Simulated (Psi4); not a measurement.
**GeH3Cl (chlorogermane) at BP86/pcseg-1 (sweep point 2)**

Aim: the vertical electron affinity of GeH3Cl (chlorogermane) at BP86/pcseg-1 (sweep point 2), from 2 runs. 

The results are computed with Psi4 1.11.

## 1. Starting point

GeH3Cl has 5 atoms, charge 0, and is taken as a singlet. As SMILES, `[Cl][GeH3]`. The shape is that of a PBE0-D4/def2-TZVP optimisation.

Bond lengths: Cl1–Ge2 2.155 Å, Ge2–H3 1.532 Å, Ge2–H4 1.532 Å, Ge2–H5 1.532 Å. Angles: Cl1–Ge2–H3 107.1°, Cl1–Ge2–H4 107.1°, Cl1–Ge2–H5 107.1°, H3–Ge2–H4 111.7°, H3–Ge2–H5 111.7°, H4–Ge2–H5 111.7°.

## 2. The energy at BP86/pcseg-1 (sweep point 2)

calc.in

```
memory 1.6 GB

molecule m {
  0 1
  Cl    -3.54474826    -0.04743213     1.21188136
  Ge     0.30575769    -0.02626719    -0.11451740
  H      0.30311207     1.24003828    -2.71761514
  H      1.16974047    -2.78488939    -0.26569549
  H      1.86043537     1.47946658     1.80790098
  units au
  symmetry c1
}

set {
  basis pcseg-1
  reference rks
  puream true
  scf_type pk
  dft_radial_points 99
  dft_spherical_points 590
}

energy('bp86')
```

Command:

```bash
$ psi4 calc.in calc.out -n 1
```

calc.out:

```text
[...]
  Running in c1 symmetry.
[...]
  Nuclear repulsion =  176.393822154375727
[...]
  Multiplicity = 1
[...]
  Nalpha       = 26
  Nbeta        = 26
[...]
    Number of basis functions: 60
[...]
   @RKS iter   1: -2538.36022041890556   -2.50745e+00   1.88807e-02 ADIIS/DIIS
[...]
   @RKS iter   8: -2539.10599110160410   -8.74779e-08   3.75572e-07 DIIS
[...]
    Orbital Energies [Eh]
    ---------------------
    Doubly Occupied:
       1A   -397.102390     2A   -100.692884     3A    -49.155010
       4A    -43.794895     5A    -43.793393     6A    -43.793393
       7A     -9.166927     8A     -6.993796     9A     -6.985388
      10A     -6.985387    11A     -5.997410    12A     -4.237647
      13A     -4.232246    14A     -4.232246    15A     -1.146968
      16A     -1.143701    17A     -1.143701    18A     -1.139907
      19A     -1.139907    20A     -0.746136    21A     -0.526300
      22A     -0.350593    23A     -0.347791    24A     -0.347781
      25A     -0.278143    26A     -0.278139
[...]
  @RKS Final Energy: -2539.10599110160410
   => Energetics <=
    Nuclear Repulsion Energy =            176.3938221543757265
    One-Electron Energy =               -3883.0598016382009519
    Two-Electron Energy =                1276.2682006139291389
    DFT Exchange-Correlation Energy =    -108.7082122317085435
    Empirical Dispersion Energy =           0.0000000000000000
    VV10 Nonlocal Energy =                  0.0000000000000000
    Total Energy =                      -2539.1059911016041042
[...]
 Multipole Moments:
 ------------------------------------------------------------------------------------
     Multipole            Electronic (a.u.)      Nuclear  (a.u.)        Total (a.u.)
 ------------------------------------------------------------------------------------
 L = 1.  Multiply by 2.5417464519 to convert [e a0] to [Debye]
 Dipole X            :          2.3822392           -1.6106043            0.7716349
 Dipole Y            :          0.0129910           -0.0087801            0.0042109
 Dipole Z            :         -0.8208969            0.5550220           -0.2658749
 Magnitude           :                                                    0.8161665
[...]
```

Wall time 5.1 s (1 thread of Intel Xeon 6975P-C (Granite Rapids), shared host); peak memory 0.67 GiB.

## 3. The doublet anion at the same level

calc.in

```
memory 1600 mb

molecule system {
  -1 2
  Cl    -3.54474826    -0.04743213     1.21188136
  Ge     0.30575769    -0.02626719    -0.11451740
  H      0.30311207     1.24003828    -2.71761514
  H      1.16974047    -2.78488939    -0.26569549
  H      1.86043537     1.47946658     1.80790098
  units bohr
  symmetry c1
}

set globals {
  basis pcseg-1
  reference uks
  puream true
  scf_type pk
  dft_radial_points 99
  dft_spherical_points 590
  maxiter 150
}

E, wfn = energy('bp86', return_wfn=True)
```

Command:

```bash
$ psi4 -i calc.in -o calc.out -n 1
```

calc.out:

```text
[...]
  Running in c1 symmetry.
[...]
  Nuclear repulsion =  176.393822154375727
[...]
  Multiplicity = 2
[...]
  Nalpha       = 27
  Nbeta        = 26
[...]
    Number of basis functions: 60
[...]
   @UKS iter   1: -2538.07572158118774   -2.22295e+00   2.02939e-02 ADIIS/DIIS
[...]
   @UKS iter  10: -2539.05656599395388   -4.64843e-09   3.14502e-07 DIIS
[...]
   @S^2 Observed:                7.513506182E-01
[...]
    Orbital Energies [Eh]
    ---------------------
    Alpha Occupied:
       1A   -396.852314     2A   -100.458397     3A    -48.905327
       4A    -43.544720     5A    -43.543995     6A    -43.543995
       7A     -8.932395     8A     -6.757697     9A     -6.752059
      10A     -6.752059    11A     -5.748463    12A     -3.986479
      13A     -3.984646    14A     -3.984646    15A     -0.897115
      16A     -0.895407    17A     -0.895407    18A     -0.893102
      19A     -0.893101    20A     -0.517769    21A     -0.300069
      22A     -0.130134    23A     -0.130127    24A     -0.125827
      25A     -0.060712    26A     -0.060709    27A      0.149473
    Alpha Virtual:
[...]
  @UKS Final Energy: -2539.05656599395388
   => Energetics <=
    Nuclear Repulsion Energy =            176.3938221543757265
    One-Electron Energy =               -3895.4289860226667770
    Two-Electron Energy =                1288.9299185109503014
    DFT Exchange-Correlation Energy =    -108.9513206366131897
    Empirical Dispersion Energy =           0.0000000000000000
    VV10 Nonlocal Energy =                  0.0000000000000000
    Total Energy =                      -2539.0565659939538818
[...]
 Multipole Moments:
 ------------------------------------------------------------------------------------
     Multipole            Electronic (a.u.)      Nuclear  (a.u.)        Total (a.u.)
 ------------------------------------------------------------------------------------
 L = 1.  Multiply by 2.5417464519 to convert [e a0] to [Debye]
 Dipole X            :          1.8935632           -1.6106043            0.2829590
 Dipole Y            :          0.0102957           -0.0087801            0.0015156
 Dipole Z            :         -0.6525234            0.5550220           -0.0975015
 Magnitude           :                                                    0.2992902
[...]
```

Run time: 6.6 s. Hardware: 1 thread of Intel Xeon 6975P-C (Granite Rapids), shared host; peak memory 0.67 GiB.

## 4. Outcome

At BP86/pcseg-1 (sweep point 2):

| quantity | value |
| --- | --- |
| singlet GeH3Cl: total energy | -2539.10599 Eh |
| singlet GeH3Cl: dipole moment | 2.07 D |
| singlet GeH3Cl: HOMO energy | -7.57 eV |
| singlet GeH3Cl: LUMO energy | -1.37 eV |
| singlet GeH3Cl: HOMO–LUMO gap | 6.20 eV |
| doublet anion: total energy | -2539.05657 Eh |
| doublet anion: HOMO energy (highest over α and β) | 4.07 eV |
| doublet anion: LUMO energy (lowest over α and β) | 4.78 eV |
| doublet anion: ⟨S²⟩ | 0.751 |
| vertical electron affinity (to the doublet anion) | -1.345 eV |

**Reading.** The anion lies 1.34 eV (31 kcal/mol) above the neutral: the electron isn't bound at this level, and such a value depends on the basis. Without diffuse functions anions come out too high. The HOMO (doublet anion) lies at positive energy, 4.07 eV, as semi-local functionals often give for anions; only total energies tell whether the electron is bound.
